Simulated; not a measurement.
# C₂H₈OSSi: an energy map over two coordinates

How does the energy of C₂H₈OSSi, SMILES CSCO[SiH3] change over two coordinates at once? A grid of runs gives the map.

Method: RKS PBE-D4/def2-SVP; program: unnamed code.

## (1) The starting structure

SMILES `CSCO[SiH3]`, 13 atoms, charge 0, spin multiplicity 1.

Atoms are counted from 1 here; the program's logs count them from 0.

Bond lengths: C1–S2 1.821 Å, C1–H6 1.106 Å, C1–H7 1.110 Å, C1–H8 1.107 Å, S2–C3 1.813 Å, C3–O4 1.413 Å, C3–H9 1.115 Å, C3–H10 1.117 Å, O4–Si5 1.687 Å, Si5–H11 1.509 Å, Si5–H12 1.510 Å, Si5–H13 1.497 Å. Angles: S2–C1–H6 107.0°, S2–C1–H7 111.8°, S2–C1–H8 109.9°, H6–C1–H7 108.9°, H6–C1–H8 109.0°, H7–C1–H8 110.1°, C1–S2–C3 98.9°, S2–C3–O4 111.7°, S2–C3–H9 104.8°, S2–C3–H10 109.2°, O4–C3–H9 112.0°, O4–C3–H10 110.9°, H9–C3–H10 108.1°, C3–O4–Si5 122.6°, O4–Si5–H11 111.2°, O4–Si5–H12 110.9°, O4–Si5–H13 105.7°, H11–Si5–H12 108.3° and more.

Geometry (Å):

```
C    -1.8355   -0.5651    1.4169
S    -1.6997   -1.2800   -0.2519
C     0.0184   -0.8257   -0.6129
O     0.1808    0.5759   -0.6957
Si    1.6904    1.3059   -0.8846
H    -2.8917   -0.6696    1.7297
H    -1.1901   -1.0969    2.1462
H    -1.5721    0.5093    1.3890
H     0.2488   -1.3311   -1.5798
H     0.6846   -1.2589    0.1719
H     2.3382    0.8898   -2.1826
H     2.6163    0.9310    0.2480
H     1.4318    2.7807   -0.8794
```

This geometry comes from a loose relaxation at PBE in a small basis, which is not shown.

## (2) The minimum at this level

input.yaml reads:

```yaml
crystal:
  periodic: [false, false, false]
  atoms:
    - { symbol: C, position_ang: [-1.835518, -0.565073, 1.416914] }
    - { symbol: S, position_ang: [-1.699701, -1.279987, -0.251873] }
    - { symbol: C, position_ang: [0.018429, -0.8257, -0.612863] }
    - { symbol: O, position_ang: [0.180839, 0.575869, -0.695684] }
    - { symbol: Si, position_ang: [1.690387, 1.30586, -0.884559] }
    - { symbol: H, position_ang: [-2.891657, -0.669642, 1.729655] }
    - { symbol: H, position_ang: [-1.190125, -1.096927, 2.146175] }
    - { symbol: H, position_ang: [-1.572121, 0.509335, 1.388985] }
    - { symbol: H, position_ang: [0.248847, -1.331123, -1.579785] }
    - { symbol: H, position_ang: [0.684631, -1.258937, 0.171856] }
    - { symbol: H, position_ang: [2.338212, 0.889804, -2.182643] }
    - { symbol: H, position_ang: [2.616254, 0.931048, 0.24804] }
    - { symbol: H, position_ang: [1.431822, 2.780673, -0.879419] }
basis:
  gaussian: { orbitals: def2-SVP }
hamiltonian:
  xc: pbe
  dispersion: d4
output:
  forces: true
relax:
  f_tol: 0.003
  max_steps: 120
```

Command:

```console
$ dft run input.yaml --threads 1 --pin off --max-ram 2560MiB --backend cpu --events-out ev --progress --plain --runs-dir out
```

What it wrote, cut to the lines that bear on the results:

```text
Warning: RAYON_NUM_THREADS=1 ignored (pool sized by the plan → 1); use --threads N
[...]
Functional definition: PBE
[...]
1324 factors; their error is unknown
[...]
mean field -22941.58630339 eV, -843.0877462838 hartree, gradient 2.5e-5 eV, S^2 0.000000; 0 other end points of the search recorded, 0 dependent functions left out
[...]
reference -22941.58634261 eV, -843.0877477251 hartree; 29, 29 occupied and 89, 89 virtual orbitals, 1324 factors
relax step   1: F+E_penalty+E_count = -22941.86638751 eV  Δ(F+E_penalty+E_count) = +0.000e0 eV  max|allowed force component| = 2.005e-2 eV/Å  Δτ_max = 0.0000 Å  (28 SCF iters, accepted)
[...]
relax step   4: F+E_penalty+E_count = -22941.86653283 eV  Δ(F+E_penalty+E_count) = -2.759e-5 eV  max|allowed force component| = 7.782e-3 eV/Å  Δτ_max = 0.0091 Å  (30 SCF iters, accepted)
[...]
relax step   7: F+E_penalty+E_count = -22941.86672692 eV  Δ(F+E_penalty+E_count) = -4.426e-5 eV  max|allowed force component| = 1.516e-2 eV/Å  Δτ_max = 0.0087 Å  (31 SCF iters, accepted)
[...]
relax step  10: F+E_penalty+E_count = -22941.86678055 eV  Δ(F+E_penalty+E_count) = -1.225e-5 eV  max|allowed force component| = 7.608e-3 eV/Å  Δτ_max = 0.0159 Å  (31 SCF iters, accepted)
[...]
relax step  11: F+E_penalty+E_count = -22941.86678658 eV  Δ(F+E_penalty+E_count) = -6.033e-6 eV  max|allowed force component| = 2.812e-3 eV/Å  Δτ_max = 0.0108 Å  (24 SCF iters, accepted)
[...]
1324 factors; their error is unknown
[...]
mean field -22941.58563952 eV, -843.0877218870 hartree, gradient 1.6e-5 eV, S^2 0.000000; 1 other end points of the search recorded, 0 dependent functions left out
[...]
reference -22941.58567863 eV, -843.0877233245 hartree; 29, 29 occupied and 89, 89 virtual orbitals, 1324 factors
Total energy: -22941.86682725 eV, -843.0980553458 hartree
Atom 0 at    -1.795500    -0.541468     1.419748 Å, force    -0.000820     0.000916     0.000462 eV/Å
Atom 1 at    -1.705776    -1.295589    -0.234671 Å, force     0.000122    -0.000041    -0.000020 eV/Å
Atom 2 at    -0.001453    -0.842734    -0.658664 Å, force    -0.000079     0.000634    -0.000381 eV/Å
Atom 3 at     0.153128     0.555903    -0.784857 Å, force    -0.000532    -0.001772     0.000935 eV/Å
Atom 4 at     1.666916     1.297197    -0.859180 Å, force     0.001901     0.000252    -0.001647 eV/Å
Atom 5 at    -2.837434    -0.658605     1.773618 Å, force     0.000278    -0.000255    -0.000007 eV/Å
Atom 6 at    -1.113309    -1.043314     2.136482 Å, force     0.000047    -0.000045    -0.000135 eV/Å
Atom 7 at    -1.554743     0.537433     1.358504 Å, force     0.000134    -0.000302    -0.000061 eV/Å
Atom 8 at     0.202073    -1.371516    -1.618701 Å, force     0.000064    -0.000008     0.000005 eV/Å
Atom 9 at     0.688725    -1.255723     0.116823 Å, force    -0.000172    -0.000111    -0.000222 eV/Å
Atom 10 at     2.413626     0.903007    -2.108516 Å, force    -0.000288     0.000193     0.000509 eV/Å
Atom 11 at     2.504743     0.910349     0.335056 Å, force    -0.000811     0.000879    -0.000217 eV/Å
Atom 12 at     1.399305     2.770259    -0.860844 Å, force     0.000158    -0.000340     0.000780 eV/Å
Dipole moment:     0.257508    -0.003540     0.198250 e Å
```

Run time: 67 s. Hardware: 1 thread of Arm Neoverse V1, shared host; peak memory 0.15 GiB.

Energy and force along the way:

```csv
step,energy from step 1 (eV),largest force component (eV/Å)
1,0.0000,0.0200
2,-0.0001,0.0130
3,-0.0001,0.0046
4,-0.0001,0.0078
5,-0.0002,0.0116
6,-0.0003,0.0144
7,-0.0003,0.0152
8,-0.0004,0.0138
9,-0.0004,0.0120
10,-0.0004,0.0076
11,-0.0004,0.0028
12,-0.0004,0.0019
```

Bonds that changed most:

```csv
bond,before (Å),after (Å),change (Å)
Si5–H11,1.509,1.508,-0.001
Si5–H12,1.510,1.509,-0.001
C3–O4,1.413,1.413,-0.001
C1–H8,1.107,1.107,+0.001
C3–H10,1.117,1.117,+0.000
C3–H9,1.115,1.115,-0.000
S2–C3,1.813,1.814,+0.000
O4–Si5,1.687,1.687,-0.000
```

## (3) Plan of the scan

First coordinate, angle C1–S2–C3 (carried through 180): 9 values from 80.9 to 279.1 °. Second coordinate, change of the bonds S2–C1, S2–C3, all alike: 9 values from −0.200 to 0.309 Å.

Nothing else is relaxed (all other coordinates rigid). Energies count from the relaxed molecule at the same level. Points are written as (first, second).

Below, 3 of the grid's runs; all are launched alike.

## (4) The run at (105.7°, −0.009 Å)

input.yaml reads:

```yaml
crystal:
  periodic: [false, false, false]
  atoms:
    - { symbol: C, position_ang: [-1.895716, -0.580471, 1.418718] }
    - { symbol: S, position_ang: [-1.705776, -1.295589, -0.234671] }
    - { symbol: C, position_ang: [-0.023282, -0.89459, -0.749854] }
    - { symbol: O, position_ang: [0.157539, 0.497238, -0.91149] }
    - { symbol: Si, position_ang: [1.682634, 1.19975, -1.076289] }
    - { symbol: H, position_ang: [-2.950886, -0.729086, 1.717219] }
    - { symbol: H, position_ang: [-1.238199, -1.080341, 2.159489] }
    - { symbol: H, position_ang: [-1.678664, 0.504795, 1.389938] }
    - { symbol: H, position_ang: [0.118983, -1.446081, -1.708145] }
    - { symbol: H, position_ang: [0.695314, -1.309745, -0.001822] }
    - { symbol: H, position_ang: [2.35578, 0.764077, -2.353343] }
    - { symbol: H, position_ang: [2.570428, 0.814953, 0.081968] }
    - { symbol: H, position_ang: [1.449962, 2.678628, -1.093918] }
basis:
  gaussian: { orbitals: def2-SVP }
hamiltonian:
  xc: pbe
  dispersion: d4
output:
  forces: true
```

Command:

```console
$ dft run input.yaml --threads 1 --pin off --max-ram 2560MiB --backend cpu --events-out ev --progress --plain --runs-dir out
```

What it wrote, cut to the lines that bear on the results:

```text
Warning: RAYON_NUM_THREADS=1 ignored (pool sized by the plan → 1); use --threads N
[...]
Functional definition: PBE
[...]
1324 factors; their error is unknown
[...]
mean field -22941.54613932 eV, -843.0862702816 hartree, gradient 2.6e-5 eV, S^2 0.000000; 0 other end points of the search recorded, 0 dependent functions left out
[...]
reference -22941.54617933 eV, -843.0862717518 hartree; 29, 29 occupied and 89, 89 virtual orbitals, 1324 factors
Total energy: -22941.82250323 eV, -843.0964264677 hartree
Atom 0 at    -1.895716    -0.580471     1.418718 Å, force     0.493732     0.167564     0.046007 eV/Å
Atom 1 at    -1.705776    -1.295589    -0.234671 Å, force    -0.596883    -0.446399    -0.489285 eV/Å
Atom 2 at    -0.023282    -0.894590    -0.749854 Å, force     0.113163     0.233419     0.449699 eV/Å
Atom 3 at     0.157539     0.497238    -0.911490 Å, force     0.050298     0.052419    -0.028082 eV/Å
Atom 4 at     1.682634     1.199750    -1.076289 Å, force    -0.005144     0.000724    -0.000377 eV/Å
Atom 5 at    -2.950886    -0.729086     1.717219 Å, force    -0.001780    -0.038885    -0.090541 eV/Å
Atom 6 at    -1.238199    -1.080341     2.159489 Å, force    -0.016720     0.033840     0.048793 eV/Å
Atom 7 at    -1.678664     0.504795     1.389938 Å, force    -0.014433     0.028165     0.066548 eV/Å
Atom 8 at     0.118983    -1.446081    -1.708145 Å, force    -0.096243    -0.042573     0.025319 eV/Å
Atom 9 at     0.695314    -1.309745    -0.001822 Å, force     0.065457     0.008197    -0.026267 eV/Å
Atom 10 at     2.355780     0.764077    -2.353343 Å, force     0.004319     0.000866    -0.002173 eV/Å
Atom 11 at     2.570428     0.814953     0.081968 Å, force     0.001010     0.002373    -0.000222 eV/Å
Atom 12 at     1.449962     2.678628    -1.093918 Å, force     0.003224     0.000290     0.000581 eV/Å
Dipole moment:     0.246991    -0.008596     0.207271 e Å
```

Wall time 4.7 s (1 thread of Arm Neoverse V1, shared host); peak memory 0.15 GiB.

Energy on the map's scale: 4.3 kJ/mol.

## (5) The run at (105.7°, 0.309 Å)

input.yaml reads:

```yaml
crystal:
  periodic: [false, false, false]
  atoms:
    - { symbol: C, position_ang: [-1.929061, -0.454929, 1.708978] }
    - { symbol: S, position_ang: [-1.705776, -1.295589, -0.234671] }
    - { symbol: C, position_ang: [0.273182, -0.823932, -0.840632] }
    - { symbol: O, position_ang: [0.454003, 0.567896, -1.002267] }
    - { symbol: Si, position_ang: [1.979098, 1.270408, -1.167067] }
    - { symbol: H, position_ang: [-2.98423, -0.603544, 2.00748] }
    - { symbol: H, position_ang: [-1.271544, -0.954799, 2.449749] }
    - { symbol: H, position_ang: [-1.712009, 0.630337, 1.680198] }
    - { symbol: H, position_ang: [0.415447, -1.375424, -1.798923] }
    - { symbol: H, position_ang: [0.991778, -1.239087, -0.0926] }
    - { symbol: H, position_ang: [2.652244, 0.834735, -2.444121] }
    - { symbol: H, position_ang: [2.866892, 0.885611, -0.00881] }
    - { symbol: H, position_ang: [1.746426, 2.749286, -1.184696] }
basis:
  gaussian: { orbitals: def2-SVP }
hamiltonian:
  xc: pbe
  dispersion: d4
output:
  forces: true
```

Command:

```console
$ dft run input.yaml --threads 1 --pin off --max-ram 2560MiB --backend cpu --events-out ev --progress --plain --runs-dir out
```

What it wrote, cut to the lines that bear on the results:

```text
Warning: RAYON_NUM_THREADS=1 ignored (pool sized by the plan → 1); use --threads N
[...]
Functional definition: PBE
[...]
1324 factors; their error is unknown
[...]
mean field -22940.39691950 eV, -843.0440372319 hartree, gradient 4.9e-5 eV, S^2 0.000000; 0 other end points of the search recorded, 0 dependent functions left out
[...]
reference -22940.39696094 eV, -843.0440387548 hartree; 29, 29 occupied and 89, 89 virtual orbitals, 1324 factors
Total energy: -22940.65142511 eV, -843.0533901407 hartree
Atom 0 at    -1.929061    -0.454929     1.708978 Å, force     0.594799    -0.596466    -1.650798 eV/Å
Atom 1 at    -1.705776    -1.295589    -0.234671 Å, force     1.862013     1.440943     1.595226 eV/Å
Atom 2 at     0.273182    -0.823932    -0.840632 Å, force    -1.258348     0.561055     0.809659 eV/Å
Atom 3 at     0.454003     0.567896    -1.002267 Å, force    -0.394538    -0.888538     0.091592 eV/Å
Atom 4 at     1.979098     1.270408    -1.167067 Å, force     0.062342     0.068518     0.024345 eV/Å
Atom 5 at    -2.984230    -0.603544     2.007480 Å, force    -0.053329    -0.202247    -0.407310 eV/Å
Atom 6 at    -1.271544    -0.954799     2.449749 Å, force     0.067816    -0.145566    -0.350182 eV/Å
Atom 7 at    -1.712009     0.630337     1.680198 Å, force     0.076647    -0.094277    -0.326527 eV/Å
Atom 8 at     0.415447    -1.375424    -1.798923 Å, force    -0.517014    -0.054006     0.056108 eV/Å
Atom 9 at     0.991778    -1.239087    -0.092600 Å, force    -0.395927    -0.057523     0.157518 eV/Å
Atom 10 at     2.652244     0.834735    -2.444121 Å, force    -0.020175    -0.009933     0.006438 eV/Å
Atom 11 at     2.866892     0.885611    -0.008810 Å, force    -0.016596    -0.009205    -0.006227 eV/Å
Atom 12 at     1.746426     2.749286    -1.184696 Å, force    -0.007687    -0.012755     0.000160 eV/Å
Dipole moment:     0.348035     0.054670     0.197017 e Å
```

Wall time 4.5 s (1 thread of Arm Neoverse V1, shared host); peak memory 0.14 GiB.

That is 117 kJ/mol from the zero.

## (6) The run at (254.3°, −0.073 Å)

input.yaml reads:

```yaml
crystal:
  periodic: [false, false, false]
  atoms:
    - { symbol: C, position_ang: [-3.334834, -1.683851, 0.26415] }
    - { symbol: S, position_ang: [-1.705776, -1.295589, -0.234671] }
    - { symbol: C, position_ang: [-1.523248, -1.982802, -1.823543] }
    - { symbol: O, position_ang: [-1.347629, -0.985538, -2.808749] }
    - { symbol: Si, position_ang: [-0.835065, -1.340837, -4.376434] }
    - { symbol: H, position_ang: [-3.830641, -2.170395, -0.597258] }
    - { symbol: H, position_ang: [-3.344063, -2.382081, 1.126317] }
    - { symbol: H, position_ang: [-3.884237, -0.757377, 0.520163] }
    - { symbol: H, position_ang: [-2.456899, -2.56931, -1.987883] }
    - { symbol: H, position_ang: [-0.663487, -2.696262, -1.81514] }
    - { symbol: H, position_ang: [-1.85444, -2.170519, -5.115558] }
    - { symbol: H, position_ang: [0.466097, -2.104993, -4.347304] }
    - { symbol: H, position_ang: [-0.655185, -0.018697, -5.055489] }
basis:
  gaussian: { orbitals: def2-SVP }
hamiltonian:
  xc: pbe
  dispersion: d4
output:
  forces: true
```

Command:

```console
$ dft run input.yaml --threads 1 --pin off --max-ram 2560MiB --backend cpu --events-out ev --progress --plain --runs-dir out
```

What it wrote, cut to the lines that bear on the results:

```text
Warning: RAYON_NUM_THREADS=1 ignored (pool sized by the plan → 1); use --threads N
[...]
Functional definition: PBE
[...]
1324 factors; their error is unknown
[...]
mean field -22941.21591090 eV, -843.0741346110 hartree, gradient 2.5e-5 eV, S^2 0.000000; 0 other end points of the search recorded, 0 dependent functions left out
[...]
reference -22941.21595066 eV, -843.0741360721 hartree; 29, 29 occupied and 89, 89 virtual orbitals, 1324 factors
Total energy: -22941.48942095 eV, -843.0841859199 hartree
Atom 0 at    -3.334834    -1.683851     0.264150 Å, force    -1.305275    -0.328782     0.064608 eV/Å
Atom 1 at    -1.705776    -1.295589    -0.234671 Å, force     1.951371     1.262585     1.522225 eV/Å
Atom 2 at    -1.523248    -1.982802    -1.823543 Å, force    -0.133676    -0.767872    -1.226818 eV/Å
Atom 3 at    -1.347629    -0.985538    -2.808749 Å, force    -0.034032     0.063571    -0.164338 eV/Å
Atom 4 at    -0.835065    -1.340837    -4.376434 Å, force     0.030310     0.012607     0.051640 eV/Å
Atom 5 at    -3.830641    -2.170395    -0.597258 Å, force    -0.339138    -0.048486     0.101647 eV/Å
Atom 6 at    -3.344063    -2.382081     1.126317 Å, force    -0.078854     0.045503    -0.013861 eV/Å
Atom 7 at    -3.884237    -0.757377     0.520163 Å, force    -0.148084    -0.064440     0.071597 eV/Å
Atom 8 at    -2.456899    -2.569310    -1.987883 Å, force     0.061515    -0.210767    -0.277154 eV/Å
Atom 9 at    -0.663487    -2.696262    -1.815140 Å, force     0.013903     0.052438    -0.099109 eV/Å
Atom 10 at    -1.854440    -2.170519    -5.115558 Å, force    -0.010781    -0.006894    -0.012854 eV/Å
Atom 11 at     0.466097    -2.104993    -4.347304 Å, force    -0.003863    -0.002069    -0.012223 eV/Å
Atom 12 at    -0.655185    -0.018697    -5.055489 Å, force    -0.003396    -0.007396    -0.005359 eV/Å
Dipole moment:    -0.243528    -0.325280    -0.047855 e Å
```

It took 4.7 s on 1 thread of Arm Neoverse V1, shared host; peak memory 0.15 GiB.

Energy on the map's scale: 36 kJ/mol.

## (7) The map

81 points were computed. Energies in kJ/mol, from the relaxed molecule at the same level:

```
change of the bonds S2–C1, S2–C3, all alike (Å) ↓, angle C1–S2–C3 (carried through 180) (°) →  80.9  105.7  130.5  155.2  180.0  204.8  229.5  254.3  279.1
                                                                                        0.309   122    117    173    272    389    289    185    125    151
                                                                                        0.245    92     83    142    248    360    266    155     92    130
                                                                                        0.182    67     53    116    227    334    246    130     64    116
                                                                                        0.118    50     27     94    211    313    231    110     41    112
                                                                                        0.055    42     10     80    202    300    223     97     26    123
                                                                                       −0.009    49      4     76    204    299    225     95     23    152
                                                                                       −0.073    74     14     87    220    313    241    107     36    208
                                                                                       −0.136   124     44    119    255    348    277    139     72    297
                                                                                       −0.200   208    104    178    319    413    341    200    138    434
```

On the same grid, dipole moment (D):

```csv
"change of the bonds S2–C1, S2–C3, all alike (Å) ↓, angle C1–S2–C3 (carried through 180) (°) →",80.9,105.7,130.5,155.2,180.0,204.8,229.5,254.3,279.1
0.309,2.21,1.94,1.70,1.43,1.16,1.71,2.04,2.22,2.35
0.245,2.08,1.85,1.65,1.39,0.98,1.71,2.04,2.16,2.24
0.182,1.95,1.77,1.62,1.36,0.84,1.72,2.04,2.11,2.13
0.118,1.83,1.69,1.58,1.33,0.73,1.73,2.04,2.07,2.04
0.055,1.71,1.62,1.55,1.31,0.70,1.74,2.05,2.03,1.95
−0.009,1.60,1.55,1.52,1.29,0.75,1.76,2.07,2.00,1.86
−0.073,1.49,1.48,1.49,1.29,0.86,1.79,2.08,1.97,1.78
−0.136,1.39,1.41,1.46,1.29,1.00,1.82,2.09,1.94,1.71
−0.200,1.29,1.34,1.42,1.31,1.15,1.86,2.10,1.91,1.63
```

The largest force on an atom (eV/Å) at each point:

| change of the bonds S2–C1, S2–C3, all alike (Å) ↓, angle C1–S2–C3 (carried through 180) (°) → | 80.9 | 105.7 | 130.5 | 155.2 | 180.0 | 204.8 | 229.5 | 254.3 | 279.1 |
| --- | --- | --- | --- | --- | --- | --- | --- | --- | --- |
| 0.309 | 4.9 | 2.8 | 2.1 | 2.7 | 2.2 | 2.8 | 1.9 | 2.6 | 4.8 |
| 0.245 | 4.7 | 2.5 | 2.2 | 2.9 | 2.0 | 3.2 | 2.0 | 2.2 | 4.5 |
| 0.182 | 4.2 | 2.0 | 2.2 | 3.3 | 1.8 | 3.6 | 2.0 | 1.8 | 4.0 |
| 0.118 | 3.5 | 1.4 | 2.2 | 3.8 | 1.5 | 4.0 | 1.9 | 1.3 | 3.4 |
| 0.055 | 2.5 | 0.9 | 2.5 | 4.3 | 1.1 | 4.5 | 2.7 | 0.9 | 2.4 |
| −0.009 | 2.3 | 0.9 | 3.6 | 4.9 | 1.2 | 5.1 | 3.8 | 1.1 | 3.2 |
| −0.073 | 3.4 | 2.6 | 5.1 | 5.7 | 1.9 | 5.9 | 5.2 | 2.8 | 4.7 |
| −0.136 | 5.2 | 5.0 | 6.9 | 6.7 | 3.2 | 6.9 | 6.9 | 5.0 | 6.9 |
| −0.200 | 7.7 | 8.1 | 9.4 | 8.1 | 5.3 | 8.2 | 9.2 | 8.0 | 9.9 |

## (8) Outcome

| quantity | value |
| --- | --- |
| lowest point | (105.7°, −0.009 Å), 4.3 kJ/mol |
| highest computed point | (279.1°, −0.200 Å), 429 kJ/mol above the lowest |
| dipole moment (D) | 0.70 at (180.0°, 0.055 Å) to 2.35 at (279.1°, 0.309 Å); 1.55 at the lowest point |
| largest force on an atom (eV/Å) | 0.9 at (254.3°, 0.055 Å) to 9.9 at (279.1°, −0.200 Å); 0.9 at the lowest point |
| time for the whole task | 12 min on 1 thread, shared host |

The lowest computed point is at (105.7°, −0.009 Å), 4.3 kJ/mol from the relaxed molecule at the same level. The grid is coarse, so the true minimum lies between grid points and may sit elsewhere than the lowest one. The highest computed point, (279.1°, −0.200 Å), lies 429 kJ/mol above the lowest. Between some neighbouring points the energy changes steeply; a change of electronic state there was not ruled out.
